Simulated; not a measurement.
# HfH24C8N4: the cost of one run

Computed with an electronic-structure code (DFT LDA, scalar-relativistic, plane waves, PAW, unless a step's input says otherwise).

### Step 1. The system as given

Symmetry: P1, No. 1, triclinic system. The conventional cell has a = 17.000 Å, b = 17.000 Å, c = 17.000 Å, α = 90.00°, β = 90.00°, γ = 90.00°. Hf (site symmetry 1) is surrounded by 4 N at 2.05 Å. N (site symmetry 1) has 2 C at 1.45 Å and 1 Hf at 2.05 Å as nearest neighbours. C (site symmetry 1) is surrounded by 3 H at 1.09 Å. H (site symmetry 1) is surrounded by 1 C at 1.09 Å. Only part of the 37 independent sites is listed.

As a file:

```xyz
37
Lattice="17.0000 0.0000 0.0000 0.0000 17.0000 0.0000 0.0000 0.0000 17.0000" Properties=species:S:1:pos:R:3 pbc="T T T"
Hf    8.5000    8.5000    8.5000
N     9.6836    9.6836    9.6836
C    10.6986    9.1580   10.5754
H    10.2696    8.3580   11.1770
H    11.5282    8.7691    9.9867
H    11.0536    9.9557   11.2262
C     9.5894   11.1300    9.7126
H    10.3400   11.5528    9.0465
H     8.5961   11.4325    9.3842
H     9.7620   11.4814   10.7288
N     9.6836    7.3164    7.3164
C     9.4094    5.9158    7.0616
H     8.3329    5.7670    6.9911
H     9.8818    5.6213    6.1256
H     9.8093    5.3166    7.8782
C    10.8786    7.7962    6.6504
H    11.5913    6.9781    6.5569
H    10.6148    8.1671    5.6611
H    11.3193    8.6005    7.2376
N     7.3164    9.6836    7.3164
C     7.0696    9.4149    5.9133
H     7.7775    8.6664    5.5604
H     6.0530    9.0437    5.7916
H     7.1944   10.3345    5.3436
C     6.6424   10.8731    7.7987
H     6.8301   11.6966    7.1112
H     5.5720   10.6814    7.8570
H     7.0235   11.1268    8.7868
N     7.3164    7.3164    9.6836
C     6.7135    6.0800    9.2256
H     5.6899    6.2746    8.9091
H     7.2880    5.6887    8.3872
H     6.7141    5.3565   10.0395
C     6.9984    7.6320   11.0624
H     6.1420    8.3040   11.0893
H     6.7598    6.7131   11.5959
H     7.8568    8.1137   11.5284
```

### Step 2. Relaxing the atoms: HfH24C8N4 in a box, no spin

Contents of input.yaml:

```yaml
crystal:
  lattice:
    - [17.0, 0.0, 0.0]
    - [0.0, 17.0, 0.0]
    - [0.0, 0.0, 17.0]
  atoms:
    - { symbol: Hf, position: [0.5, 0.5, 0.5] }
    - { symbol: "N", position: [0.56962165, 0.56962164, 0.56962165] }
    - { symbol: C, position: [0.62933147, 0.53870564, 0.62208141] }
    - { symbol: H, position: [0.60409694, 0.49164747, 0.657468] }
    - { symbol: H, position: [0.67812923, 0.51582994, 0.58745565] }
    - { symbol: H, position: [0.65021076, 0.58562841, 0.66036676] }
    - { symbol: C, position: [0.56408088, 0.6547067, 0.57133094] }
    - { symbol: H, position: [0.60823259, 0.679577, 0.53214476] }
    - { symbol: H, position: [0.50565359, 0.67249788, 0.55201282] }
    - { symbol: H, position: [0.57423241, 0.67537482, 0.63110753] }
    - { symbol: "N", position: [0.56962165, 0.43037835, 0.43037835] }
    - { symbol: C, position: [0.55349253, 0.347988, 0.415386] }
    - { symbol: H, position: [0.49017023, 0.33923647, 0.411244] }
    - { symbol: H, position: [0.58128423, 0.33066388, 0.36033188] }
    - { symbol: H, position: [0.57701812, 0.31273982, 0.46342323] }
    - { symbol: C, position: [0.63991982, 0.45859964, 0.39120165] }
    - { symbol: H, position: [0.68184023, 0.41047647, 0.38569723] }
    - { symbol: H, position: [0.624399, 0.48041606, 0.33300706] }
    - { symbol: H, position: [0.66584376, 0.50591182, 0.42574106] }
    - { symbol: "N", position: [0.43037835, 0.56962164, 0.43037835] }
    - { symbol: C, position: [0.41585641, 0.55381611, 0.34784117] }
    - { symbol: H, position: [0.45749959, 0.50978888, 0.32708276] }
    - { symbol: H, position: [0.35606082, 0.53198323, 0.34068023] }
    - { symbol: H, position: [0.42319994, 0.60791194, 0.31432741] }
    - { symbol: C, position: [0.39073129, 0.63959623, 0.45874647] }
    - { symbol: H, position: [0.40177076, 0.68803347, 0.41830606] }
    - { symbol: H, position: [0.32776717, 0.62831753, 0.46217835] }
    - { symbol: H, position: [0.41314617, 0.65452047, 0.51686965] }
    - { symbol: "N", position: [0.43037835, 0.43037835, 0.56962165] }
    - { symbol: C, position: [0.39491441, 0.35764859, 0.54268147] }
    - { symbol: H, position: [0.33469841, 0.36909482, 0.52406747] }
    - { symbol: H, position: [0.42870323, 0.33462864, 0.49336759] }
    - { symbol: H, position: [0.39494541, 0.31508876, 0.59055765] }
    - { symbol: C, position: [0.41167323, 0.44893911, 0.65073088] }
    - { symbol: H, position: [0.36129412, 0.48847264, 0.65231335] }
    - { symbol: H, position: [0.39763817, 0.3948857, 0.682111] }
    - { symbol: H, position: [0.46216506, 0.47727388, 0.67813853] }
scf:
  occupations: { method: gaussian, width: 0.02 }
output:
  forces: true
  stress: false
  eigenvalues: true
  write_density: true
  write_potential: true
  elf: true
  volumetric_format: npy
hamiltonian:
  xc: lda
kpoints:
  mp_grid: { grid: [1, 1, 1] }
relax:
  f_tol: 0.02
  max_steps: 250
```

Run with:

```console
dft run input.yaml --threads 16 --pin off --max-ram 24576MiB --backend cpu --events-out ev --progress --plain --runs-dir out
```

What time and memory should one allow on 16 threads of Arm Neoverse N1, shared host?

About 2.4 min, with a peak of 2.7 GiB.
